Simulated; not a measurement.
# CuNiO2: the cost of one run

Method: DFT PBE+U, scalar-relativistic, plane waves, PAW.

**1. The structure to begin with**

It takes space group C2/m (No. 12, monoclinic). The conventional cell has a = 5.493 Å, b = 2.865 Å, c = 5.697 Å, α = 90.00°, β = 118.58°, γ = 90.00°. Around Cu (site symmetry 2/m) lie 4 O at 1.99 Å. Around Ni (site symmetry 2/m) lie 6 O at 2.08 to 2.10 Å. O (site symmetry m) has 2 Cu at 1.99 Å and 3 Ni at 2.08 to 2.10 Å as nearest neighbours.

As a file:

```
CELL_PARAMETERS angstrom
0.00000 -2.86473 0.00000
-2.74639 -1.43237 0.00000
-0.02150 -1.43237 -5.00280
ATOMIC_POSITIONS crystal
Cu 0.00000 0.00000 0.00000
Ni 0.00000 0.50000 0.50000
O 0.57092 0.12685 0.73130
O 0.42908 0.87315 0.26870
```

The structure comes from the Materials Project (structure only).

**2. The base run**

input.yaml

```yaml
crystal:
  lattice:
    - [0.0, -2.864732, 0.0]
    - [-2.746386, -1.432366, 0.0]
    - [-0.021502, -1.432366, -5.002799]
  atoms:
    - { symbol: Cu, position: [0.0, 0.0, 0.0], spin: -1.0 }
    - { symbol: Ni, position: [0.0, 0.5, 0.5], spin: 2.0 }
    - { symbol: O, position: [0.570924, 0.126853, 0.731299] }
    - { symbol: O, position: [0.429076, 0.873147, 0.268701] }
magnetization:
  spin_polarized: true
basis:
  ecutwfc: 420
  fft_grid_basis: typed
kpoints:
  mp_grid: { grid: [12, 12, 12] }
hamiltonian:
  xc: pbe
  hubbard:
    sites:
      - { species: Ni, l: d, u_eff: 6.2 }
      - { species: Cu, l: d, u_eff: 4.0 }
  pseudopotentials: { kind: paw }
scf:
  occupations: { method: gaussian, width: 0.05 }
output:
  forces: true
  stress: true
  eigenvalues: true
  bader: true
  write_density: true
  volumetric_format: npy
  populations: true
  elf: true
```

The run is started by

```sh
> dft run input.yaml --threads 2 --pin off --max-ram 4096MiB --backend cpu --events-out ev --progress --plain --runs-dir out
```

What time and memory should one allow on 2 threads of Arm Neoverse N1, shared host?

About 4.4 min, with a peak of 1.9 GiB.
